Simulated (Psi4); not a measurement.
# GeNH5 (Ge(NH2)H3) at wB97X-V/def2-TZVP

Aim: the vertical ionisation energy of GeNH5 (Ge(NH2)H3) at wB97X-V/def2-TZVP, from 2 runs. 

Program for the calculation: Psi4 1.11.

3 further runs of the same task are left out: 3 set aside as unsound or not needed.

### Step 1. The system as given

GeNH5: 7 atoms, total charge 0, spin state singlet. SMILES: `[H][Ge]([H])([H])[NH2]`. The shape comes from GFN2-xTB, which is rough for such elements, and wasn't checked as a minimum.

Bond lengths: Ge1–N2 1.806 Å, N2–H3 1.011 Å, N2–H4 1.010 Å, Ge1–H5 1.491 Å, Ge1–H6 1.492 Å, Ge1–H7 1.508 Å. Angles: Ge1–N2–H3 116.5°, Ge1–N2–H4 116.8°, N2–Ge1–H5 106.0°, N2–Ge1–H6 106.1°, N2–Ge1–H7 115.4°, H3–N2–H4 108.2°, H5–Ge1–H6 111.4°, H5–Ge1–H7 109.1°, H6–Ge1–H7 108.9°.

### Step 2. The energy at wB97X-V/def2-TZVP

Input file run.py:

```python
import numpy as np
from ase.calculators.psi4 import Psi4
from ase import Atoms

mol = Atoms(['Ge', 'N', 'H', 'H', 'H', 'H', 'H'], positions=[
    [0.001870, 0.008200, -0.700060],
    [0.101990, 0.207170, 1.092580],
    [0.696620, -0.444610, 1.586460],
    [-0.773000, 0.276660, 1.592730],
    [1.409380, -0.001760, -1.191150],
    [-0.742670, 1.197230, -1.206820],
    [-0.694180, -1.242890, -1.173740],
])
calc = Psi4(atoms=mol, method='wb97x-v', basis='def2-TZVP', memory='1600MB', num_threads=1, charge=0, multiplicity=1, label='psi4-calc')
calc.psi4.set_options({'puream': True, 'e_convergence': 1e-09, 'd_convergence': 1e-08, 'scf_type': 'pk', 'dft_radial_points': 99, 'dft_spherical_points': 590})
mol.calc = calc

print(f'energy: {mol.get_potential_energy():.6f} eV')
```

On the command line:

```console
$ python run.py
```

psi4-calc.dat:

```text
[...]
  Running in c1 symmetry.
[...]
  Nuclear repulsion =  126.896946082118689
[...]
  Multiplicity = 1
[...]
  Nalpha       = 22
  Nbeta        = 22
[...]
    Number of basis functions: 109
[...]
   @RKS iter   1: -2132.98352006974756   -1.83949e+00   2.80470e-02 DIIS/ADIIS
[...]
   @RKS iter  12: -2134.57239186106472   -1.95541e-11   4.00924e-09 DIIS
[...]
    Orbital Energies [Eh]
    ---------------------
    Doubly Occupied:
       1A   -398.557389     2A    -49.806581     3A    -44.318116
       4A    -44.318046     5A    -44.317717     6A    -14.382586
       7A     -6.314496     8A     -4.487239     9A     -4.486755
      10A     -4.486162    11A     -1.318454    12A     -1.316163
      13A     -1.315444    14A     -1.312842    15A     -1.312525
      16A     -0.966465    17A     -0.678969    18A     -0.587716
      19A     -0.491938    20A     -0.449897    21A     -0.441233
      22A     -0.355707
[...]
  @RKS Final Energy: -2134.57239186106472
   => Energetics <=
    Nuclear Repulsion Energy =            126.8969460821186885
    One-Electron Energy =               -3225.0561395765762427
    Two-Electron Energy =                1031.0101032025240784
    DFT Exchange-Correlation Energy =     -67.6046957617805901
    Empirical Dispersion Energy =           0.0000000000000000
    VV10 Nonlocal Energy =                  0.1813941926492235
    Total Energy =                      -2134.5723918610647161
[...]
 Multipole Moments:
 ------------------------------------------------------------------------------------
     Multipole            Electronic (a.u.)      Nuclear  (a.u.)        Total (a.u.)
 ------------------------------------------------------------------------------------
 L = 1.  Multiply by 2.5417464519 to convert [e a0] to [Debye]
 Dipole X            :         -0.1270839           -0.0414417           -0.1685256
 Dipole Y            :         -0.2371490           -0.1133966           -0.3505455
 Dipole Z            :         -4.1248290            4.3325878            0.2077589
 Magnitude           :                                                    0.4409612
[...]
```

On the terminal:

```text
energy: -58084.673352 eV
```

It took 69 s on 1 thread of AMD EPYC 9B45 (Zen 5), shared host; peak memory 0.78 GiB.

### Step 3. The doublet cation

Input file geh5n.dat:

```
memory 1.6 GB

molecule {
  1 2
  Ge     0.001870     0.008200    -0.700060
  N      0.101990     0.207170     1.092580
  H      0.696620    -0.444610     1.586460
  H     -0.773000     0.276660     1.592730
  H      1.409380    -0.001760    -1.191150
  H     -0.742670     1.197230    -1.206820
  H     -0.694180    -1.242890    -1.173740
  symmetry c1
  no_reorient
  no_com
}

set reference uks
set puream true
set e_convergence 1e-09
set d_convergence 1e-08
set scf_type pk
set dft_radial_points 99
set dft_spherical_points 590
set maxiter 200

energy('wb97x-v/def2-TZVP')
```

On the command line:

```console
$ psi4 -i geh5n.dat -o geh5n.out -n 1
```

geh5n.out:

```text
[...]
  Running in c1 symmetry.
[...]
  Nuclear repulsion =  126.896946082118689
[...]
  Multiplicity = 2
[...]
  Nalpha       = 22
  Nbeta        = 21
[...]
    Number of basis functions: 109
[...]
   @UKS iter   1: -2132.75793499631800   -1.61390e+00   2.76030e-02 ADIIS/DIIS
[...]
   @UKS iter  14: -2134.21315173902303    3.63798e-12   5.86137e-09 DIIS
[...]
   @S^2 Observed:                7.581302709E-01
[...]
    Orbital Energies [Eh]
    ---------------------
    Alpha Occupied:
       1A   -398.799961     2A    -50.050353     3A    -44.562622
       4A    -44.561412     5A    -44.560730     6A    -14.767397
       7A     -6.557574     8A     -4.733518     9A     -4.728575
      10A     -4.726894    11A     -1.566110    12A     -1.560265
      13A     -1.558125    14A     -1.553948    15A     -1.553706
      16A     -1.321953    17A     -0.944385    18A     -0.919933
      19A     -0.802092    20A     -0.760307    21A     -0.662921
      22A     -0.659027
    Alpha Virtual:
      23A     -0.131871    24A     -0.059938    25A     -0.055515
[...]
  @UKS Final Energy: -2134.21315173902303
   => Energetics <=
    Nuclear Repulsion Energy =            126.8969460821186885
    One-Electron Energy =               -3213.5258251407831267
    Two-Electron Energy =                1019.6901219648838151
    DFT Exchange-Correlation Energy =     -67.4530161791888787
    Empirical Dispersion Energy =           0.0000000000000000
    VV10 Nonlocal Energy =                  0.1786215339465436
    Total Energy =                      -2134.2131517390230329
[...]
 Multipole Moments:
 ------------------------------------------------------------------------------------
     Multipole            Electronic (a.u.)      Nuclear  (a.u.)        Total (a.u.)
 ------------------------------------------------------------------------------------
 L = 1.  Multiply by 2.5417464519 to convert [e a0] to [Debye]
 Dipole X            :         -1.3999394            1.2659653           -0.1339741
 Dipole Y            :         -3.0679768            2.8293357           -0.2386411
 Dipole Z            :         29.5074769          -28.6225100            0.8849669
 Magnitude           :                                                    0.9263180
[...]
```

It took 85 s on 1 thread of AMD EPYC 9B45 (Zen 5), shared host; peak memory 0.74 GiB.

### Step 4. Outcome

Level: wB97X-V/def2-TZVP.

| quantity | value |
| --- | --- |
| singlet GeNH5: total energy | -2134.57239 Eh |
| singlet GeNH5: dipole moment | 1.12 D |
| singlet GeNH5: HOMO energy | -9.68 eV |
| singlet GeNH5: LUMO energy | 2.43 eV |
| singlet GeNH5: HOMO–LUMO gap | 12.11 eV |
| doublet cation: total energy | -2134.21315 Eh |
| doublet cation: HOMO energy (highest over α and β) | -17.85 eV |
| doublet cation: LUMO energy (lowest over α and β) | -9.89 eV |
| doublet cation: ⟨S²⟩ | 0.758 |
| vertical ionisation energy (to the doublet cation) | 9.775 eV |

What this shows: Removing an electron at fixed nuclei costs 9.78 eV (225 kcal/mol). The negative HOMO energy of the first species, 9.68 eV, lies 0.10 eV below that difference.
